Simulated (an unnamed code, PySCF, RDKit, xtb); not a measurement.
# CHGeS: from the formula to a structure

Only the formula CHGeS is given (odd number of electrons). Aim: find the structure of lowest free energy at 298.15 K, then its properties.

The funnel: GFN2-xTB relaxations, single points with a density functional, relaxations at B3LYP-D3(BJ)/def2-SVP, harmonic vibrations, and a last energy at a higher level. All values are calculated.

6 further runs of the same task are left out: 2 that didn't finish, 4 set aside as unsound or not needed.

## Step 1: Candidates

A program enumerates the bonding patterns with one Lewis structure each (two rings at most, one unusual centre or charged pair), with their diastereomers. O–O, O–halogen and N–halogen bonds and N–N–N chains are not drawn. That gives 10 candidates.

| label | SMILES | spin |
| --- | --- | --- |
| c102 | [S][CH]=[Ge] | doublet |
| c148 | [CH]#[Ge][S] | doublet |
| c213 | [C]#[Ge][SH] | doublet |
| c267 | S[C]#[Ge] | doublet |
| c412 | [CH]1=[Ge][S]1 | doublet |
| c510 | [C]1=[GeH][S]1 | doublet |
| c592 | [C]#[S]#[GeH] | doublet |
| c748 | [C+]#[GeH-][S] | doublet |
| c814 | [S][C]#[GeH] | doublet |
| c896 | C#[S]#[Ge] | doublet |

Candidates are built by distance geometry, with a force field where one applies, in up to four conformers (letters a to d). 6 starts with atoms placed at random are added, to find patterns that the rules miss.

## Step 2: First filter: tight binding

All 16 starts are relaxed the same way. One of them, c102a (enumerated, embedded by distance geometry and UFF), in full:

start.xyz

```xyz
4
c102a
C     -0.621460    -1.124621    -1.012275
Ge     0.360799     0.497472    -1.261071
S     -2.265149    -1.055733    -0.432004
H     -0.148012    -2.115166    -1.211946
```

Run with:

```bash
$ xtb start.xyz --gfn 2 --opt --uhf 1
```

What it wrote (excerpt; [...] marks lines left out):

```text
* xtb version 6.7.1
[...]
          :  # basis functions                  25          :
[...]
          :  # electrons                        15          :
[...]
          :  Hamiltonian                  GFN2-xTB          :
[...]
          :  net charge                          0          :
          :  unpaired electrons                  1          :
[...]
   *** convergence criteria satisfied after 23 iterations ***
[...]
   *** GEOMETRY OPTIMIZATION CONVERGED AFTER 11 ITERATIONS ***
[...]
   *** convergence criteria satisfied after 3 iterations ***
[...]
         ::                     SUMMARY                     ::
         :::::::::::::::::::::::::::::::::::::::::::::::::::::
         :: total energy              -7.778467609926 Eh    ::
         :: gradient norm              0.000719977048 Eh/a0 ::
         :: HOMO-LUMO gap              1.708469348926 eV    ::
         ::.................................................::
         :: SCC energy                -7.825951448083 Eh    ::
         :: -> isotropic ES           -0.005973552635 Eh    ::
         :: -> anisotropic ES         -0.000303806924 Eh    ::
         :: -> anisotropic XC          0.002348634253 Eh    ::
         :: -> dispersion             -0.002547649619 Eh    ::
         :: repulsion energy           0.047483838156 Eh    ::
         :: add. restraining           0.000000000000 Eh    ::
         :: total charge               0.000000000000 e     ::
         :::::::::::::::::::::::::::::::::::::::::::::::::::::
[...]
         8        1.0000           -0.3201830              -8.7126 (HOMO)
         9                         -0.2573980              -7.0042 (LUMO)
[...]
     #   Z          covCN         q      C6AA      α(0)
     1   6          2.798    -0.105    30.621     9.065
     2  32          1.772     0.254   250.194    33.058
     3  16          1.847    -0.201   149.606    20.587
     4   1          0.926     0.052     2.300     2.371
[...]
     #   Z sym  total        # sym  WBO       # sym  WBO       # sym  WBO
 ---------------------------------------------------------------------------
     1   6      3.752 --     2      1.457     3      1.346     4      0.948
     2  32      2.459 --     1      1.457     3      0.960
     3  16      2.312 --     1      1.346     2      0.960
     4   1      0.997 --     1      0.948
 ---------------------------------------------------------------------------
[...]
molecular dipole:
                 x           y           z       tot (Debye)
 q only:        0.750       0.559      -0.232
   full:        0.919       0.524      -0.292       2.791
molecular quadrupole (traceless):
[...]
          | TOTAL ENERGY               -7.778467609926 Eh   |
          | GRADIENT NORM               0.000719977048 Eh/α |
          | HOMO-LUMO GAP               1.708469348926 eV   |
           -------------------------------------------------
[...]
```

## Step 3: The minima found

16 of the 16 relaxations converged; 11 ended on a minimum already found. 5 distinct structures remain:

| label | start | SMILES after | spin | energy (kcal/mol) | note |
| --- | --- | --- | --- | --- | --- |
| c057 | random and drawn | [CH]1=[Ge][S]1 | doublet | 0.0 |  |
| c510a | drawn and random | [S][C][GeH] ‡ | doublet | 26.6 | bonds changed |
| c267a | drawn and random | S[C]#[Ge] | doublet | 40.0 |  |
| c748a | drawn and random | [CH]#[Ge][S] | doublet | 40.2 | bonds changed |
| c213a | drawn | [C]#[Ge][SH] | doublet | 84.2 |  |

‡ marks the bonded skeleton alone, with all bonds drawn single: no Lewis structure was assigned that passes a check against the bond lengths.

GFN2-xTB has no spin polarisation, so it can't rank spin states and is rough for open shells.

## Step 4: Screening with a density functional

A choice of the minima (the low ones first, few conformers of a pattern, up to a cap) and the lowest that fell apart get a single point at r2SCAN-D4/def2-SVP on the tight-binding geometry, and one at HF/STO-3G for comparison. The first, c057:

input.yaml

```yaml
crystal:
  periodic: [false, false, false]
  atoms:
    - {symbol: C, position_ang: [-0.304129, -0.491139, 0.928456]}
    - {symbol: Ge, position_ang: [1.122615, 0.625621, 0.492672]}
    - {symbol: S, position_ang: [-1.054007, 0.527183, -0.271059]}
    - {symbol: H, position_ang: [-0.876839, -1.271605, 1.397271]}
basis:
  gaussian: {orbitals: def2-SVP}
magnetization: {spin_polarized: true, initial_magnetization: 1}
hamiltonian: {xc: r2scan, dispersion: d4}
scf: {lower_state_search: off}
```

Run with:

```bash
$ dft run input.yaml --threads 1 --pin off --max-ram 2610MiB --events-out events.jsonl --progress --plain --runs-dir runs
```

What it wrote (excerpt; [...] marks lines left out):

```text
Warning: RAYON_NUM_THREADS=1 ignored (pool sized by the plan → 1); use --threads N
Functional definition: r2SCAN
  name "r2SCAN"
[...]
772 factors; their error is unknown
[...]
mean field -68392.60458527 eV, -2513.3818603363 hartree, gradient 7.8e-6 eV, S^2 0.757801; 0 other end points of the search recorded, 0 dependent functions left out
reference -68392.60459371 eV, -2513.3818606465 hartree; 28, 27 occupied and 41, 42 virtual orbitals, 772 factors
Total energy: -68392.62577503 eV, -2513.3826390456 hartree
Checks for a lower state left out: stability, starts, cluster_reference, orbital_swaps, neighbouring_geometries, increment
```

It took 3.9 s on 1 thread of Arm Neoverse V1, shared host.

Relative energies in kcal/mol, each column from its lowest structure that stays in one piece:

| label | SMILES | spin | GFN2-xTB | HF/STO-3G | r2SCAN-D4/def2-SVP |
| --- | --- | --- | --- | --- | --- |
| c057 | [CH]1=[Ge][S]1 | doublet | 0.0 | 0.0 | 0.0 |
| c510a | [S][C][GeH] ‡ | doublet | 26.6 | 26.2 | 16.4 |
| c267a | S[C]#[Ge] | doublet | 40.0 | 29.2 | 28.6 |
| c748a | [CH]#[Ge][S] | doublet | 40.2 | 20.8 | 38.7 |

‡ marks the bonded skeleton alone, with all bonds drawn single: no Lewis structure was assigned that passes a check against the bond lengths.

## Step 5: Refinement at B3LYP-D3(BJ)/def2-SVP

3 candidates are relaxed at B3LYP-D3(BJ)/def2-SVP (chosen among the lowest in one piece). The first, c057:

Edit input.yaml of step 4 so:

```diff
@@ -8,5 +8,11 @@
 basis:
-  gaussian: {orbitals: def2-SVP}
-magnetization: {spin_polarized: true, initial_magnetization: 1}
-hamiltonian: {xc: r2scan, dispersion: d4}
-scf: {lower_state_search: off}
+  gaussian:
+    orbitals: def2-SVP
+magnetization:
+  spin_polarized: true
+  initial_magnetization: 1
+hamiltonian:
+  xc: {name: B3LYP}
+  dispersion: d3bj
+relax:
+  f_tol: 0.003
```

Run with:

```bash
$ dft run input.yaml --threads 1 --pin off --max-ram 2610MiB --events-out events.jsonl --progress --plain --runs-dir runs
```

What it wrote (excerpt; [...] marks lines left out):

```text
Warning: RAYON_NUM_THREADS=1 ignored (pool sized by the plan → 1); use --threads N
[...]
Functional definition: B3LYP
  name "B3LYP"
[...]
728 factors; integrals over basis functions are off by at most 2.5e-4 eV
[...]
mean field -68395.71355162 eV, -2513.4961127422 hartree, gradient 9.9e-6 eV, S^2 0.754888; 0 other end points of the search recorded, 0 dependent functions left out
[...]
reference -68395.71373407 eV, -2513.4961194473 hartree; 28, 27 occupied and 41, 42 virtual orbitals, 728 factors
relax step   1: F+E_penalty+E_count = -68395.91669247 eV  Δ(F+E_penalty+E_count) = +0.000e0 eV  max|allowed force component| = 7.959e-1 eV/Å  Δτ_max = 0.0000 Å  (34 SCF iters, accepted)
[...]
relax step   6: F+E_penalty+E_count = -68396.00155221 eV  Δ(F+E_penalty+E_count) = -5.557e-3 eV  max|allowed force component| = 1.546e-2 eV/Å  Δτ_max = 0.0236 Å  (38 SCF iters, accepted)
[...]
relax step   7: F+E_penalty+E_count = -68396.00156423 eV  Δ(F+E_penalty+E_count) = -1.202e-5 eV  max|allowed force component| = 1.106e-3 eV/Å  Δτ_max = 0.0008 Å  (27 SCF iters, accepted)
728 factors; integrals over basis functions are off by at most 2.6e-4 eV
[...]
mean field -68395.79881198 eV, -2513.4992460026 hartree, gradient 2.5e-5 eV, S^2 0.752390; 1 other end points of the search recorded, 0 dependent functions left out
[...]
reference -68395.79899341 eV, -2513.4992526700 hartree; 28, 27 occupied and 41, 42 virtual orbitals, 728 factors
Total energy: -68396.00174566 eV, -2513.5067036778 hartree
Atom 0 at    -0.341558    -0.454001     0.880186 Å, force    -0.000351    -0.000850     0.000859 eV/Å
Atom 1 at     1.171405     0.586017     0.544763 Å, force     0.000023    -0.000334     0.000242 eV/Å
Atom 2 at    -1.122325     0.532345    -0.300976 Å, force    -0.000470     0.000078    -0.000296 eV/Å
Atom 3 at    -0.819882    -1.274301     1.423368 Å, force     0.000798     0.001106    -0.000804 eV/Å
Dipole moment:     0.179709    -0.104253     0.162726 e Å
```

Run time: 30 s. Hardware: 1 thread of Arm Neoverse V1, shared host.

Energy change by step (eV): 0.0000, -0.0525, -0.0788, -0.0793, -0.0727, -0.0849, -0.0849.

After the run. Bond lengths: C1–Ge2 1.866 Å, C1–S3 1.726 Å, C1–H4 1.094 Å. Angles: Ge2–C1–S3 85.7°, Ge2–C1–H4 149.5°, S3–C1–H4 124.8°. A long bond or contact: Ge2–S3 2.445 Å.

## Step 6: Ranking at B3LYP-D3(BJ)/def2-SVP

| label | spin | r2SCAN-D4/def2-SVP (kcal/mol) | B3LYP-D3(BJ)/def2-SVP, relaxed (kcal/mol) | time |
| --- | --- | --- | --- | --- |
| c057 | doublet | 0.0 | 0.0 | 30 s |
| c510a | doublet | 16.4 | 17.6 | 29 s |
| c267a | doublet | 28.6 | 29.3 | 22 s |

c057: Bond lengths: C1–Ge2 1.866 Å, C1–S3 1.726 Å, C1–H4 1.094 Å. Angles: Ge2–C1–S3 85.7°, Ge2–C1–H4 149.5°, S3–C1–H4 124.8°. A long bond or contact: Ge2–S3 2.445 Å.

c510a: Bond lengths: C1–Ge2 1.902 Å, C1–S3 1.555 Å, Ge2–H4 1.597 Å. Angles: Ge2–C1–S3 171.4°, C1–Ge2–H4 88.4°.

c267a: Bond lengths: C1–Ge2 1.782 Å, C1–S3 1.650 Å, S3–H4 1.377 Å. Angles: Ge2–C1–S3 173.0°, C1–S3–H4 103.0°.

## Step 7: Harmonic analysis of the finalists

The lowest few in one piece go on as finalists. Harmonic vibrations at B3LYP-D3(BJ)/def2-SVP test each finalist and give the zero-point energy and the thermal terms. The first, c057:

input.yaml

```yaml
crystal:
  periodic: [false, false, false]
  atoms:
    - {symbol: C, position_ang: [-0.341558, -0.454001, 0.880186]}
    - {symbol: Ge, position_ang: [1.171405, 0.586017, 0.544763]}
    - {symbol: S, position_ang: [-1.122325, 0.532345, -0.300976]}
    - {symbol: H, position_ang: [-0.819882, -1.274301, 1.423368]}
basis:
  gaussian:
    orbitals: def2-SVP
scf:
  lower_state_search: off
magnetization:
  spin_polarized: true
  initial_magnetization: 1
hamiltonian:
  xc: {name: B3LYP}
  dispersion: d3bj
phonons: {}
```

Run with:

```bash
$ dft run input.yaml --threads 1 --pin off --max-ram 2610MiB --events-out events.jsonl --progress --plain --runs-dir runs
```

What it wrote (excerpt; [...] marks lines left out):

```text
Warning: RAYON_NUM_THREADS=1 ignored (pool sized by the plan → 1); use --threads N
Functional definition: B3LYP
  name "B3LYP"
[...]
728 factors; integrals over basis functions are off by at most 2.6e-4 eV
[...]
mean field -68395.79881368 eV, -2513.4992460650 hartree, gradient 4.9e-6 eV, S^2 0.752390; 0 other end points of the search recorded, 0 dependent functions left out
[...]
reference -68395.79899543 eV, -2513.4992527444 hartree; 28, 27 occupied and 41, 42 virtual orbitals, 728 factors
[...]
728 factors; integrals over basis functions are off by at most 2.6e-4 eV
mean field -68395.79872340 eV, -2513.4992427474 hartree, gradient 9.4e-7 eV, S^2 0.752400; 0 other end points of the search recorded, 0 dependent functions left out
[...]
reference -68395.79890516 eV, -2513.4992494272 hartree; 28, 27 occupied and 41, 42 virtual orbitals, 728 factors
[...]
728 factors; integrals over basis functions are off by at most 2.6e-4 eV
mean field -68395.79877209 eV, -2513.4992445366 hartree, gradient 2.1e-6 eV, S^2 0.752389; 0 other end points of the search recorded, 0 dependent functions left out
[...]
reference -68395.79895385 eV, -2513.4992512163 hartree; 28, 27 occupied and 41, 42 virtual orbitals, 728 factors
Total energy: -68396.00174768 eV, -2513.5067037522 hartree
Atom 0 at    -0.341558    -0.454001     0.880186 Å, force    -0.000387    -0.000857     0.000848 eV/Å
Atom 1 at     1.171405     0.586017     0.544763 Å, force     0.000048    -0.000333     0.000251 eV/Å
Atom 2 at    -1.122325     0.532345    -0.300976 Å, force    -0.000478     0.000063    -0.000284 eV/Å
Atom 3 at    -0.819882    -1.274301     1.423368 Å, force     0.000817     0.001126    -0.000814 eV/Å
Dipole moment:     0.179709    -0.104254     0.162726 e Å
Vibrations: 238.63 641.06 683.76 835.97 1021.35 3194.72 cm⁻¹, zero-point energy 0.410108 eV
Checks for a lower state left out: stability, starts, cluster_reference, orbital_swaps, neighbouring_geometries, increment
```

It took 53 s on 1 thread of Arm Neoverse V1, shared host.

## Step 8: Thermal terms of the finalists

At 298.15 K and 1 atm, ideal gas, rigid rotor and harmonic oscillator:

| label | SMILES | spin | point group | lowest mode (cm⁻¹) | zero-point (kcal/mol) | G − E (kcal/mol) |
| --- | --- | --- | --- | --- | --- | --- |
| c057 | [CH]1=[Ge][S]1 | doublet | Cs | 239 | 9.5 | -8.2 |
| c510a | [S][C][GeH] ‡ | doublet | Cs | 218 | 6.7 | -11.0 |
| c267a | S[C]#[Ge] | doublet | Cs | 184 | 7.8 | -9.9 |

‡ marks the bonded skeleton alone, with all bonds drawn single: no Lewis structure was assigned that passes a check against the bond lengths.

## Step 9: Last filter: a higher level

Each finalist gets a single point at CCSD(T)/def2-SVP + MP2/def2-TZVPP - MP2/def2-SVP.

c057, CCSD(T)/def2-SVP:

input.yaml

```yaml
crystal:
  periodic: [false, false, false]
  atoms:
    - {symbol: C, position_ang: [-0.341558, -0.454001, 0.880186]}
    - {symbol: Ge, position_ang: [1.171405, 0.586017, 0.544763]}
    - {symbol: S, position_ang: [-1.122325, 0.532345, -0.300976]}
    - {symbol: H, position_ang: [-0.819882, -1.274301, 1.423368]}
basis:
  gaussian: {orbitals: def2-SVP}
correlation: {method: ccsd_t, frozen_orbitals: {Ge: 9, H: 0, C: 1, S: 5}}
scf: {omitted_lower_state_checks: [cluster_reference]}
magnetization: {spin_polarized: true, initial_magnetization: 1}
```

Run with:

```bash
$ dft run input.yaml --threads 1 --pin off --max-ram 2610MiB --events-out events.jsonl --progress --plain --runs-dir runs
```

What it wrote (excerpt; [...] marks lines left out):

```text
Warning: RAYON_NUM_THREADS=1 ignored (pool sized by the plan → 1); use --threads N
Functional definition: HF
  name "HF"
[...]
674 factors; integrals over basis functions are off by at most 8.8e-4 eV
[...]
mean field -68324.29480425 eV, -2510.8715221860 hartree, gradient 3.2e-6 eV, S^2 0.782041; 5 other end points of the search recorded, 0 dependent functions left out
15 core orbitals not correlated: weight in the atoms' cores, before any rotation towards them, 1.000 or more for the frozen orbitals, at most 0.000 for the correlated occupied ones
reference -68324.29480425 eV, -2510.8715221860 hartree; 13, 12 occupied and 41, 42 virtual orbitals, 674 factors
second order -12.46306821 eV of doubles, -0.00000000 eV of singles
cycle   1  -12.37055217 eV  change    9.3e-2 eV  update   1.2e-1
[...]
cycle  13  -12.96553735 eV  change   -1.6e-5 eV  update   1.7e-5
perturbative correction -0.58987695 eV, -0.0216775779 hartree
Total energy: -68337.85021855 eV, -2511.3696744730 hartree
Checks for a lower state left out: cluster_reference
```

It took 9.6 s on 1 thread of Arm Neoverse V1, shared host.

## Step 10: c057 at MP2/def2-TZVPP

input.yaml

```yaml
crystal:
  periodic: [false, false, false]
  atoms:
    - symbol: C
      position_ang: [-0.341558, -0.454001, 0.880186]
    - symbol: Ge
      position_ang: [1.171405, 0.586017, 0.544763]
    - symbol: S
      position_ang: [-1.122325, 0.532345, -0.300976]
    - symbol: H
      position_ang: [-0.819882, -1.274301, 1.423368]
basis:
  gaussian:
    orbitals: def2-TZVPP
magnetization:
  spin_polarized: true
  initial_magnetization: 1
correlation:
  method: mp2
  frozen_orbitals: {Ge: 9, H: 0, C: 1, S: 5}
```

Run with:

```bash
$ dft run input.yaml --threads 1 --pin off --max-ram 2610MiB --events-out events.jsonl --progress --plain --runs-dir runs
```

What it wrote:

```text
Warning: RAYON_NUM_THREADS=1 ignored (pool sized by the plan → 1); use --threads N
Functional definition: HF
  name "HF"
  exchange = exact_x
  correlation = 0
837 factors; integrals over basis functions are off by at most 6.6e-4 eV
mean field evaluation 1: about -68334.7771 eV, gradient 1.6e1 eV
mean field evaluation 2: about -68334.7832 eV, gradient 1.6e1 eV
mean field evaluation 4: about -68336.4781 eV, gradient 2.5e0 eV
mean field evaluation 8: about -68336.5389 eV, gradient 1.9e-1 eV
mean field evaluation 16: about -68336.3849 eV, gradient 6.7e-1 eV
mean field -68336.54247635 eV, -2511.3216158337 hartree, gradient 5.6e-6 eV, S^2 0.785292; 3 other end points of the search recorded, 0 dependent functions left out
15 core orbitals not correlated: weight in the atoms' cores, before any rotation towards them, 1.000 or more for the frozen orbitals, at most 0.000 for the correlated occupied ones
reference -68336.54247635 eV, -2511.3216158337 hartree; 13, 12 occupied and 107, 108 virtual orbitals, 837 factors
second order -14.88698193 eV of doubles, -0.00000000 eV of singles
Total energy: -68351.42945828 eV, -2511.8687023290 hartree
```

Wall time 9.6 s (1 thread of Arm Neoverse V1, shared host).

## Step 11: c510a at CCSD(T)/def2-SVP

input.yaml

```yaml
crystal:
  periodic: [false, false, false]
  atoms:
    - {symbol: C, position_ang: [-0.809534, -0.350345, -0.752613]}
    - {symbol: Ge, position_ang: [-1.249820, -1.810413, -1.890050]}
    - {symbol: S, position_ang: [-0.642675, 0.942641, 0.094369]}
    - {symbol: H, position_ang: [0.062300, -2.555550, -1.366113]}
basis:
  gaussian: {orbitals: def2-SVP}
magnetization: {spin_polarized: true, initial_magnetization: 1}
total_charge: 0
scf: {omitted_lower_state_checks: [cluster_reference]}
correlation: {method: ccsd_t, frozen_orbitals: {Ge: 9, H: 0, C: 1, S: 5}}
```

Run with:

```bash
$ dft run input.yaml --threads 1 --pin off --max-ram 2610MiB --events-out events.jsonl --progress --plain --runs-dir runs
```

What it wrote (excerpt; [...] marks lines left out):

```text
Warning: RAYON_NUM_THREADS=1 ignored (pool sized by the plan → 1); use --threads N
Functional definition: HF
  name "HF"
[...]
673 factors; integrals over basis functions are off by at most 1.2e-3 eV
[...]
mean field -68323.50162033 eV, -2510.8423732144 hartree, gradient 7.6e-6 eV, S^2 0.764819; 7 other end points of the search recorded, 0 dependent functions left out
15 core orbitals not correlated: weight in the atoms' cores, before any rotation towards them, 1.000 or more for the frozen orbitals, at most 0.000 for the correlated occupied ones
reference -68323.50162033 eV, -2510.8423732144 hartree; 13, 12 occupied and 41, 42 virtual orbitals, 673 factors
second order -12.46487903 eV of doubles, -0.00000000 eV of singles
cycle   1  -12.32096876 eV  change    1.4e-1 eV  update   1.3e-1
[...]
cycle  12  -12.99013088 eV  change    2.2e-6 eV  update   2.1e-5
perturbative correction -0.61946390 eV, -0.0227648786 hartree
Total energy: -68337.11121511 eV, -2511.3425165978 hartree
Checks for a lower state left out: cluster_reference
```

It took 7.8 s on 1 thread of Arm Neoverse V1, shared host.

The reference is strongly spin-contaminated for c267a (⟨S²⟩ 1.17), c267a (⟨S²⟩ 1.18), so the correlated energies there are unreliable.

## Step 12: The ranking

Energies in kcal/mol from c057; G adds the thermal terms to the CCSD(T)/def2-SVP + MP2/def2-TZVPP - MP2/def2-SVP energy. The columns left of the relaxed level are at the tight-binding geometries.

| label | SMILES | spin | GFN2-xTB | HF/STO-3G | r2SCAN-D4/def2-SVP | B3LYP-D3(BJ)/def2-SVP | HF/def2-SVP | MP2/def2-SVP | CCSD(T)/def2-SVP + MP2/def2-TZVPP - MP2/def2-SVP | G | share at equilibrium | T1 |
| --- | --- | --- | --- | --- | --- | --- | --- | --- | --- | --- | --- | --- |
| c057 | [CH]1=[Ge][S]1 | doublet | 0.0 | 0.0 | 0.0 | 0.0 | 0.0 | 0.0 | 0.0 | 0.0 | 100.0 % | 0.031 |
| c510a | [S][C][GeH] ‡ | doublet | 26.6 | 26.2 | 16.4 | 17.6 | 18.3 | 18.2 | 21.0 | 18.3 | < 0.1 % | 0.027 |
| c267a | S[C]#[Ge] | doublet | 40.0 | 29.2 | 28.6 | 29.3 | 26.6 | 42.7 | 32.4 | 30.7 | < 0.1 % | 0.058 |

‡ marks the bonded skeleton alone, with all bonds drawn single: no Lewis structure was assigned that passes a check against the bond lengths.

Lowest found: c057, `[CH]1=[Ge][S]1`, a doublet of point group Cs. Bond lengths: C1–Ge2 1.866 Å, C1–S3 1.726 Å, C1–H4 1.094 Å. Angles: Ge2–C1–S3 85.7°, Ge2–C1–H4 149.5°, S3–C1–H4 124.8°. A long bond or contact: Ge2–S3 2.445 Å.

```xyz
4

C    -0.3416   -0.4540    0.8802
Ge    1.1714    0.5860    0.5448
S    -1.1223    0.5323   -0.3010
H    -0.8199   -1.2743    1.4234
```

(Part 1 of 2 ends here.)
